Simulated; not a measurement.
# SiO2: the cost of one run

Computed with an electronic-structure code (DFT PBE+D3(BJ), scalar-relativistic, plane waves, PAW, unless a step's input says otherwise).

## (1) The starting structure

The structure is monoclinic, space group C2/m (No. 12). Conventional cell: a = 4.655 Å, b = 2.687 Å, c = 4.837 Å, α = 90.00°, β = 108.93°, γ = 90.00°. Si (site symmetry 2/m) is surrounded by 6 O at 1.80 Å. O (site symmetry m) has 3 Si at 1.80 Å as nearest neighbours.

Cell or atoms stand a little off a more symmetric structure (R-3m at a tolerance of 0.3 Å), so results at this geometry aren't those of that ideal crystal.

Structure file:

```cif
data_structure
_symmetry_space_group_name_H-M 'P 1'
_symmetry_Int_Tables_number 1
_cell_length_a 2.6875
_cell_length_b 2.6875
_cell_length_c 4.8372
_cell_angle_alpha 106.318
_cell_angle_beta 106.318
_cell_angle_gamma 59.993
_cell_volume 28.62
loop_
_atom_site_label
_atom_site_type_symbol
_atom_site_fract_x
_atom_site_fract_y
_atom_site_fract_z
_atom_site_occupancy
Si1 Si 0.00000 0.00000 0.00000 1
O1 O 0.26595 0.26595 0.80005 1
O2 O 0.73405 0.73405 0.19995 1
```

The cell was relaxed beforehand at this level, from a generated guess; it needn't be the stable form of this composition. At a tolerance of 0.02 Å it has space group C2/m (No. 12); it has 9.54 Å³/atom, an uncorrected energy of -2.54 eV/atom over the elements.

## (2) Electronic structure at the relaxed geometry

Contents of input.yaml:

```yaml
crystal:
  lattice:
    - [2.3274689168, -1.3435920819, 0.0063432286]
    - [2.3274689168, 1.3435920819, 0.0063432286]
    - [-1.5817868472, 0.0, 4.5712897316]
  atoms:
    - { symbol: Si, position: [0.0, 0.0, 0.0] }
    - { symbol: O, position: [0.2659484011, 0.2659484011, 0.8000462671] }
    - { symbol: O, position: [0.7340515989, 0.7340515989, 0.1999537329] }
basis:
  ecutwfc: 420
kpoints:
  mp_grid: { grid: [10, 10, 6] }
  band_path:
    path:
      - [[0.0, 0.0, 0.0], [-0.3431115, 0.3431115, 0.0]]
      - [[-0.6568885, -0.3431115, 0.0], [-0.5, -0.5, 0.0], [0.0, 0.0, 0.0], [-0.5, -0.5, 0.5], [-0.68595807, -0.31404193, 0.5]]
      - [[-0.31404193, 0.31404193, 0.5], [0.0, 0.0, 0.5], [0.0, 0.0, 0.0]]
      - [[-0.5, 0.0, 0.5], [0.0, 0.0, 0.0], [-0.5, 0.0, 0.0]]
    npoints: 14
hamiltonian:
  xc: pbe
  dispersion: d3bj
scf:
  occupations: { method: gaussian, width: 0.02 }
  n_extra_bands: 7
output:
  forces: true
  stress: true
  eigenvalues: true
  populations: true
  dos: { projected: true, de: 0.02, nscf_kmesh: { grid: [15, 15, 9] } }
  bader: true
```

Run with:

```
$ dft run input.yaml --threads 1 --pin off --max-ram 2560MiB --backend cpu --events-out ev --progress --plain --runs-dir out
```

What time and memory should one allow on 1 thread of AMD EPYC 9R45 (Zen 5), shared host?

About 26 s, with a peak of 0.42 GiB.
